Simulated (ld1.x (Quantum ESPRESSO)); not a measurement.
# Tungsten: generating and testing a TM potential

Do these settings give a usable potential? It is generated, then checked for transferability, scattering, ghosts and hardness.

Method: ld1.x (Quantum ESPRESSO) 7.5, PBEsol, scalar-relativistic.

## Step 1: The design

The settings as typed:

- element: tungsten (W, Z = 74)
- type: norm-conserving Troullier–Martins (Kleinman–Bylander form)
- frozen core: [Xe] 4f14
- valence charge: 6
- reference configuration: 5d4 6s2 6p0
- partial waves: 6s (bound): rc 2.50 bohr; 6p (bound, empty): rc 3.80 bohr; 5d (bound): rc 2.45 bohr
- local potential: the d channel
- core correction: a·sin(br)/r model core inside 1.95 bohr

## Step 2: The generation run

W.in

```
 &input
   title='W', zed=74., rel=1, dft='PBESOL', iswitch=3,
   config='[Xe] 4f14 5d4 6s2 6p0',
   nld=3, rlderiv=4.10, eminld=-2.0, emaxld=5.0, deld=0.02
 /
 &inputp
   pseudotype=2, tm=.true., lloc=2,
   nlcc=.true., rcore=1.95,
   file_pseudopw='W.UPF', file_wfcaegen='ae.wfc', file_wfcncgen='nc.wfc', file_beta='beta', file_chi='chi'
 /
3
6S  1  0   2.00   0.00  2.50  2.50  0.0
6P  2  1   0.00   0.00  3.80  3.80  0.0
5D  3  2   4.00   0.00  2.45  2.45  0.0
 &test
   configts(1)='5d4 6s2 6p0'
 /
```

The run is started by

```console
ld1.x < W.in > W.out
```

What the program wrote to W.out (without the banner and most projector matrices):

```text
     Program LD1 v.7.5
     --------------------------- All-electron run ----------------------------

     W
     scalar relativistic calculation

     atomic number is 74.00
     dft =PBESOL   lsd =0 sic =0 latt =0  beta=0.20 tr2=1.0E-14
     Exchange-correlation= PBESOL
                           (   1   4  10   8   0   0   0)
     mesh =1273 r(mesh) =  99.08072 a.u. xmin = -7.00 dx = 0.01250
     1 Ry =  13.60569312 eV, c = 137.03599908

     n l     nl                  e(Ry)          e(Ha)          e(eV)
     1 0     1S 1( 2.00)     -5106.1401     -2553.0700    -69472.5750
     2 0     2S 1( 2.00)      -881.3270      -440.6635    -11991.0646
     2 1     2P 1( 6.00)      -770.7920      -385.3960    -10487.1593
     3 0     3S 1( 2.00)      -202.9587      -101.4793     -2761.3933
     3 1     3P 1( 6.00)      -170.2322       -85.1161     -2316.1277
     4 0     4S 1( 2.00)       -41.8458       -20.9229      -569.3409
     4 1     4P 1( 6.00)       -31.1112       -15.5556      -423.2890
     3 2     3D 1(10.00)      -132.5923       -66.2962     -1804.0105
     5 0     5S 1( 2.00)        -5.8143        -2.9071       -79.1074
     5 1     5P 1( 6.00)        -3.1767        -1.5883       -43.2212
     4 2     4D 1(10.00)       -17.5123        -8.7561      -238.2667
     4 3     4F 1(14.00)        -2.4430        -1.2215       -33.2382
     5 2     5D 1( 4.00)        -0.3316        -0.1658        -4.5117
     6 0     6S 1( 2.00)        -0.4223        -0.2112        -5.7458
     6 1     6P 1( 0.00)        -0.0979        -0.0489        -1.3315

     final scf error:  2.3E-15 reached in  33 iterations

     Etot =  -32275.537659 Ry,  -16137.768830 Ha, -439131.060773 eV

     Ekin =   35567.121355 Ry,   17783.560677 Ha,  483915.338421 eV
     Encl =  -79818.466412 Ry,  -39909.233206 Ha,-1085985.559546 eV
     Eh   =   12611.683664 Ry,    6305.841832 Ha,  171590.697692 eV
     Exc  =    -635.876266 Ry,    -317.938133 Ha,   -8651.537340 eV

     normalization and overlap integrals

     s(1S/1S) =  1.000000  <r> =   0.0183  <r2> =    0.0005  r(max) =   0.0115
     s(2S/2S) =  1.000000  <r> =   0.0776  <r2> =    0.0071  r(max) =   0.0653
     s(2P/2P) =  1.000000  <r> =   0.0694  <r2> =    0.0059  r(max) =   0.0541
     s(3S/3S) =  1.000000  <r> =   0.2011  <r2> =    0.0462  r(max) =   0.1842
     s(3P/3P) =  1.000000  <r> =   0.2014  <r2> =    0.0470  r(max) =   0.1842
     s(4S/4S) =  1.000000  <r> =   0.4496  <r2> =    0.2282  r(max) =   0.4204
     s(4P/4P) =  1.000000  <r> =   0.4781  <r2> =    0.2601  r(max) =   0.4419
     s(3D/3D) =  1.000000  <r> =   0.1824  <r2> =    0.0390  r(max) =   0.1490
     s(5S/5S) =  1.000000  <r> =   1.0667  <r2> =    1.2791  r(max) =   0.9593
     s(5P/5P) =  1.000000  <r> =   1.2493  <r2> =    1.7719  r(max) =   1.0870
     s(4D/4D) =  1.000000  <r> =   0.5115  <r2> =    0.3032  r(max) =   0.4531
     s(4F/4F) =  1.000000  <r> =   0.6078  <r2> =    0.4646  r(max) =   0.4310
     s(5D/5D) =  1.000000  <r> =   2.0716  <r2> =    5.2601  r(max) =   1.4858
     s(6S/6S) =  1.000000  <r> =   3.1621  <r2> =   11.4190  r(max) =   2.6404
     s(6P/6P) =  1.000000  <r> =   4.7859  <r2> =   27.0086  r(max) =   3.7004

     ------------------------ End of All-electron run ------------------------

     --------------------- Generating NC pseudopotential ---------------------

      Generating local pot.: lloc=2, matching radius rcloc =   2.4500

      Computing core charge for nlcc:

       r > 1.96 : true rho core
       r < 1.96 : rho core = a sin(br)/r    a=   2.06  b=   1.40

      Integrated core pseudo-charge :   3.54

      Wfc   6S  rcut= 2.512  Using Troullier-Martins method

      Wfc   6P  rcut= 3.842  Using Troullier-Martins method

     ------------------- End of pseudopotential generation -------------------

     [... the all-electron block is printed once more ...]


     Computing logarithmic derivative in   4.11527
     Computing logarithmic derivative in   4.11527
     Computing the partial wave expansion
     R is outside the sphere for l=    0 j= 0.00
     R is outside the sphere for l=    1 j= 0.00
       no projector for channel:   2

     ---------------------- Testing the pseudopotential ----------------------

     W
     scalar relativistic calculation

     atomic number is 74.00   valence charge is  6.00
     dft =PBESOL   lsd =0 sic =0 latt =0  beta=0.20 tr2=1.0E-14
     mesh =1273 r(mesh) =  99.08072 xmin = -7.00 dx = 0.01250

     n l     nl             e AE (Ry)        e PS (Ry)    De AE-PS (Ry)
     3 2     5D   1( 4.00)       -0.33160       -0.33160        0.00000
     1 0     6S   1( 2.00)       -0.42231       -0.42231        0.00000
     2 1     6P   1( 0.00)       -0.09787       -0.09787        0.00000

     eps = 8.7E-15  iter = 18

     Etot =  -32275.537659 Ry,  -16137.768830 Ha, -439131.060773 eV
     Etotps =   -17.743587 Ry,      -8.871794 Ha,    -241.413802 eV

     Ekin =      12.903101 Ry,       6.451551 Ha,     175.555635 eV
     Encl =     -37.802100 Ry,     -18.901050 Ha,    -514.323778 eV
     Ehrt =      13.448575 Ry,       6.724287 Ha,     182.977183 eV
     Ecxc =      -7.169297 Ry,      -3.584648 Ha,     -97.543254 eV
     (Ecc =      -2.761307 Ry,      -1.380653 Ha,     -37.569495 eV)
     Epseu=       0.876134 Ry,       0.438067 Ha,      11.920412 eV

     ---------------------- End of pseudopotential test ----------------------
```

Run time: 3.4 s. Hardware: 1 thread of Intel Xeon 6975P-C, shared host. (Generation and the later configuration tests together.)

Partial waves on a coarse radial grid (AE all-electron, PS pseudo):

```tsv
r (bohr)	6p AE	6p PS
0.190	-0.0517	0.0022
0.380	0.1183	0.0090
0.570	-0.0091	0.0202
0.760	-0.1524	0.0362
0.950	-0.2017	0.0569
1.140	-0.1723	0.0826
1.330	-0.0990	0.1132
1.520	-0.0082	0.1485
1.710	0.0841	0.1882
1.900	0.1698	0.2313
2.090	0.2453	0.2763
2.280	0.3095	0.3215
2.470	0.3625	0.3645
2.660	0.4050	0.4031
2.850	0.4380	0.4357
3.040	0.4625	0.4610
3.230	0.4795	0.4789
3.420	0.4900	0.4899
3.610	0.4951	0.4950
3.800	0.4953	0.4953
3.990	0.4917	0.4917
4.180	0.4848	0.4848
4.370	0.4753	0.4753
4.560	0.4638	0.4638
4.750	0.4509	0.4509
4.940	0.4369	0.4369
```

## Step 3: Testing the new file in other configurations

W.test.in

```
 &input
   title='W', zed=74., rel=1, dft='PBESOL', iswitch=2,
   config='[Xe] 4f14 5d4 6s2 6p0'
 /
 &test
   file_pseudo='W.UPF', nconf=8,
   configts(1)='5d4 6s2 6p0',
   configts(2)='5d4 6s1 6p0',
   configts(3)='5d4 6s0 6p0',
   configts(4)='5d3 6s0 6p0',
   configts(5)='5d5 6s0 6p0',
   configts(6)='5d5 6s1 6p0',
   configts(7)='5d3 6s2 6p1',
   configts(8)='5d3 6s2 6p0'
 /
```

The run is started by

```console
ld1.x < W.test.in > W.test.out
```

W.test.out, the pseudopotential blocks, each with the warnings that came before it:

```text
     ---------------------- Testing the pseudopotential ----------------------

     W
     scalar relativistic calculation

     atomic number is 74.00   valence charge is  6.00
     dft =PBESOL   lsd =0 sic =0 latt =0  beta=0.20 tr2=1.0E-14
     mesh =1273 r(mesh) =  99.08072 xmin = -7.00 dx = 0.01250

     n l     nl             e AE (Ry)        e PS (Ry)    De AE-PS (Ry)
     3 2     5D   1( 4.00)       -0.33160       -0.33160        0.00000
     1 0     6S   1( 2.00)       -0.42231       -0.42231        0.00000
     2 1     6P   1( 0.00)       -0.09787       -0.09787        0.00000

     eps = 6.8E-15  iter = 25

     Etot =  -32275.537659 Ry,  -16137.768830 Ha, -439131.060774 eV
     Etotps =   -17.743587 Ry,      -8.871793 Ha,    -241.413794 eV

     Ekin =      12.903102 Ry,       6.451551 Ha,     175.555645 eV
     Encl =     -37.802100 Ry,     -18.901050 Ha,    -514.323776 eV
     Ehrt =      13.448575 Ry,       6.724287 Ha,     182.977180 eV
     Ecxc =      -7.169297 Ry,      -3.584648 Ha,     -97.543253 eV
     (Ecc =      -2.761307 Ry,      -1.380653 Ha,     -37.569495 eV)
     Epseu=       0.876134 Ry,       0.438067 Ha,      11.920411 eV

     ---------------------- End of pseudopotential test ----------------------

     Warning: n=2, l=1 expected 0 nodes, found 1
     ---------------------- Testing the pseudopotential ----------------------

     W
     [...]
     n l     nl             e AE (Ry)        e PS (Ry)    De AE-PS (Ry)
     3 2     5D   1( 4.00)       -0.86540       -0.86459       -0.00082
     1 0     6S   1( 1.00)       -0.89848       -0.89958        0.00111
     2 1     6P   1( 0.00)       -0.49824       -0.49824        0.00000

     eps = 1.6E-15  iter = 12

     Etot =  -32274.881712 Ry,  -16137.440856 Ha, -439122.136148 eV
     Etotps =   -17.086936 Ry,      -8.543468 Ha,    -232.479602 eV
     dEtot_ae =       0.655948 Ry
     dEtot_ps =       0.656651 Ry,   Delta E=      -0.000703 Ry

     [...]
     ---------------------- End of pseudopotential test ----------------------

     ---------------------- Testing the pseudopotential ----------------------

     W
     [...]
     n l     nl             e AE (Ry)        e PS (Ry)    De AE-PS (Ry)
     3 2     5D   1( 4.00)       -1.46302       -1.46295       -0.00007
     1 0     6S   1( 0.00)       -1.41469       -1.41861        0.00391
     2 1     6P   1( 0.00)       -0.94600       -0.94600        0.00000

     eps = 8.5E-15  iter =  8

     Etot =  -32273.728137 Ry,  -16136.864069 Ha, -439106.440968 eV
     Etotps =   -15.930694 Ry,      -7.965347 Ha,    -216.748130 eV
     dEtot_ae =       1.809522 Ry
     dEtot_ps =       1.812893 Ry,   Delta E=      -0.003371 Ry

     [...]
     ---------------------- End of pseudopotential test ----------------------

     Warning: n=1, l=0 expected 0 nodes, found 1
     ---------------------- Testing the pseudopotential ----------------------

     W
     [...]
     n l     nl             e AE (Ry)        e PS (Ry)    De AE-PS (Ry)
     3 2     5D   1( 3.00)       -2.28777       -2.30380        0.01603  !
     1 0     6S   1( 0.00)       -2.07446       -2.07446        0.00000
     2 1     6P   1( 0.00)       -1.51670       -1.51670        0.00000

     eps = 8.1E-15  iter =  7

     Etot =  -32271.861003 Ry,  -16135.930502 Ha, -439081.037318 eV
     Etotps =   -14.056291 Ry,      -7.028146 Ha,    -191.245588 eV
     dEtot_ae =       3.676656 Ry
     dEtot_ps =       3.687295 Ry,   Delta E=      -0.010639 Ry

     [...]
     ---------------------- End of pseudopotential test ----------------------

     ---------------------- Testing the pseudopotential ----------------------

     W
     [...]
     n l     nl             e AE (Ry)        e PS (Ry)    De AE-PS (Ry)
     3 2     5D   1( 5.00)       -0.74759       -0.74323       -0.00435
     1 0     6S   1( 0.00)       -0.83106       -0.83503        0.00397
     2 1     6P   1( 0.00)       -0.45533       -0.45998        0.00465

     eps = 1.6E-16  iter =  9

     Etot =  -32274.822991 Ry,  -16137.411496 Ha, -439121.337220 eV
     Etotps =   -17.022497 Ry,      -8.511248 Ha,    -231.602865 eV
     dEtot_ae =       0.714668 Ry
     dEtot_ps =       0.721090 Ry,   Delta E=      -0.006422 Ry

     [...]
     ---------------------- End of pseudopotential test ----------------------

     ---------------------- Testing the pseudopotential ----------------------

     W
     [...]
     n l     nl             e AE (Ry)        e PS (Ry)    De AE-PS (Ry)
     3 2     5D   1( 5.00)       -0.24561       -0.24323       -0.00238
     1 0     6S   1( 1.00)       -0.38043       -0.38293        0.00250
     2 1     6P   1( 0.00)       -0.08111       -0.08105       -0.00006

     eps = 4.3E-15  iter = 10

     Etot =  -32275.424251 Ry,  -16137.712126 Ha, -439129.517774 eV
     Etotps =   -17.627168 Ry,      -8.813584 Ha,    -239.829845 eV
     dEtot_ae =       0.113408 Ry
     dEtot_ps =       0.116418 Ry,   Delta E=      -0.003010 Ry

     [...]
     ---------------------- End of pseudopotential test ----------------------

     BEWARE! Errors in PS-KS equations
     ---------------------- Testing the pseudopotential ----------------------

     W
     [...]
     n l     nl             e AE (Ry)        e PS (Ry)    De AE-PS (Ry)
     3 2     5D   1( 3.00)       -0.54112       -1.00377        0.46265  !
     1 0     6S   1( 2.00)       -0.54702       -0.96906        0.42204  !
     2 1     6P   1( 1.00)       -0.17474       -0.17474        0.00000

     eps = 9.7E-15  iter = 43

     Etot =  -32275.238864 Ry,  -16137.619432 Ha, -439126.995461 eV
     Etotps =   -17.262908 Ry,      -8.631454 Ha,    -234.873827 eV
     dEtot_ae =       0.298795 Ry
     dEtot_ps =       0.480679 Ry,   Delta E=      -0.181884 Ry

     [...]
     ---------------------- End of pseudopotential test ----------------------

     ---------------------- Testing the pseudopotential ----------------------

     W
     [...]
     n l     nl             e AE (Ry)        e PS (Ry)    De AE-PS (Ry)
     3 2     5D   1( 3.00)       -0.99568       -1.00377        0.00809  !
     1 0     6S   1( 2.00)       -0.96921       -0.96905       -0.00015
     2 1     6P   1( 0.00)       -0.54250       -0.54250        0.00000

     eps = 8.4E-15  iter = 21

     Etot =  -32274.885480 Ry,  -16137.442740 Ha, -439122.187418 eV
     Etotps =   -17.088164 Ry,      -8.544082 Ha,    -232.496312 eV
     dEtot_ae =       0.652180 Ry
     dEtot_ps =       0.655423 Ry,   Delta E=      -0.003243 Ry

     [...]
     ---------------------- End of pseudopotential test ----------------------
```

1 test gave no usable energy difference (5d3 6s2 6p1).

Energies count from the reference configuration 5d4 6s2 6p0; the error is all-electron less pseudo. A star marks tests that logged a warning.

| valence configuration | charge | ΔE all-electron (eV) | error AE − PS (meV) |
| --- | --- | --- | --- |
| 5d4 6s1 6p0 * | +1 | 8.925 | -9.6 |
| 5d4 6s0 6p0 | +2 | 24.620 | -46 |
| 5d3 6s0 6p0 * | +3 | 50.023 | -145 |
| 5d5 6s0 6p0 | +1 | 9.724 | -87 |
| 5d5 6s1 6p0 | 0 | 1.543 | -41 |
| 5d3 6s2 6p0 | +1 | 8.873 | -44 |

## Step 4: Logarithmic derivatives

Taken from the files of the generation run. The phase is arctan(r·u′/u) with u = r·R, unwrapped, with energies in Ry. A pole is an energy at which the radial function vanishes at the test radius. The pseudo phase is shifted by a multiple of π to meet the all-electron one at the reference energy. Levels narrower than the energy grid can be missing from the poles. The last column is the largest difference on the grid between −1 and +1 Ry.

| channel | radius (bohr) | reference (Ry) | poles AE | poles PS | window around the reference with phases within 0.05 rad (Ry) | largest difference near zero (rad) |
| --- | --- | --- | --- | --- | --- | --- |
| s | 4.12 | -0.42 | -0.09, 3.02 | -0.09, 2.79 | below 1.0 | 0.021 |
| p | 4.12 | -0.10 | 0.64, 4.00 | -0.31, 0.66, 3.87 | -0.3 to 1.7 | 3.137 |
| d | 4.12 | -0.33 | -0.26, 1.98 | -0.26, 1.99 | below 3.4 | 0.013 |

Phases (rad) along the scan:

```tsv
E (Ry)	p AE	p PS	d AE	d PS
-2.00	1.385	4.526	1.398	1.398
-1.52	1.351	4.491	1.372	1.372
-1.04	1.287	4.426	1.325	1.325
-0.56	1.110	4.242	1.155	1.155
-0.08	-0.416	-0.416	-1.784	-1.784
0.40	-1.470	-1.462	-2.136	-2.134
0.88	-1.642	-1.632	-3.881	-3.868
1.36	-1.779	-1.760	-4.538	-4.535
1.84	-2.147	-2.072	-4.686	-4.683
2.32	-4.063	-3.987	-4.771	-4.768
2.80	-4.519	-4.520	-4.865	-4.859
3.28	-4.632	-4.639	-5.092	-5.072
3.76	-4.690	-4.701	-6.886	-6.778
4.24	-4.732	-4.750	-7.629	-7.619
4.72	-4.774	-4.807	-7.755	-7.753
```

## Step 5: Cutoff and ghost test in a Bessel basis

A separate test, outside the generator: the pseudo-atom's Hamiltonian at the reference potential is diagonalised in spherical Bessel functions j_l(qr) that vanish at 20 bohr, with q² up to the cutoff.

All-electron valence levels (Ry): 6s -0.4223, 6p -0.0979, 5d -0.3316. The lowest levels of each channel (Ry) by cutoff; the last column sums, over occupied levels, occupation times the distance from the level at 400 Ry. A positive value at high cutoff is not a bound level.

```tsv
cutoff (Ry)	s #1	s #2	p #1	p #2	d #1	f #1	Σ f·Δε (mRy)
8	-1.5694	-0.4168	-0.0978	0.0499	-0.0796	0.1102	1019.1
10	-2.1705	-0.4188	-0.0978	0.0498	-0.1462	0.1102	748.4
15	-2.8277	-0.4217	-0.1194	-0.0978	-0.2603	0.1102	286.5
18	-2.9808	-0.4222	-0.2164	-0.0979	-0.3068	0.1102	99.6
25	-3.0160	-0.4222	-0.2988	-0.0979	-0.3282	0.1102	13.7
30	-3.0167	-0.4223	-0.3057	-0.0979	-0.3312	0.1102	1.7
35	-3.0172	-0.4223	-0.3063	-0.0979	-0.3315	0.1102	0.3
40	-3.0178	-0.4223	-0.3063	-0.0979	-0.3316	0.1102	0.2
45	-3.0180	-0.4223	-0.3065	-0.0979	-0.3316	0.1102	0.2
400	-3.0182	-0.4223	-0.3068	-0.0979	-0.3316	0.1102	0.0
```

The sum stays within 10 mRy from 30 Ry and within 1 mRy from 35 Ry. The sum leaves out empty levels, which can need more. Ghost test: ghost states, bound below the all-electron valence or empty levels of the same l: s at -41.1 eV, p at -4.2 eV.

## Step 6: Results

| quantity | value |
| --- | --- |
| cutoffs for 10 and 1 mRy, occupied levels | 30 Ry and 35 Ry |
| bound ghosts | s at -41.06 eV, p at -4.17 eV |
| largest test error (AE − PS) | -145 meV, for 5d3 6s0 6p0 (one of 3 tests with a warning) (1 test unsolved) |
| largest phase difference near zero energy, channels read | 3.137 rad |

In words: It has a bound ghost (s, p), a state that the atom doesn't have, and that rules the file out. By total energies transferability is fair for so large an energy: the largest error is 145 meV on 50.0 eV, for 5d3 6s0 6p0. That test lies far up in energy; among those under 40 eV, nearer to bonding, the largest error is 87 meV. Of the tests 1 gave no usable energy difference, which is a warning in itself. It counts as soft on the atom at that tolerance, with 30 Ry needed at the looser tolerance. The slowest occupied level is 5d: taken alone it needs 30 Ry to come within 1 mRy, against 15 Ry for 6s. Of the channels read, p scatters worst near zero energy, by up to 3.14 rad. A step near π is an extra or missing state, not a misfit of shape. The pseudo curves have a pole with no partner nearby in the atom's: p at -0.31 Ry.
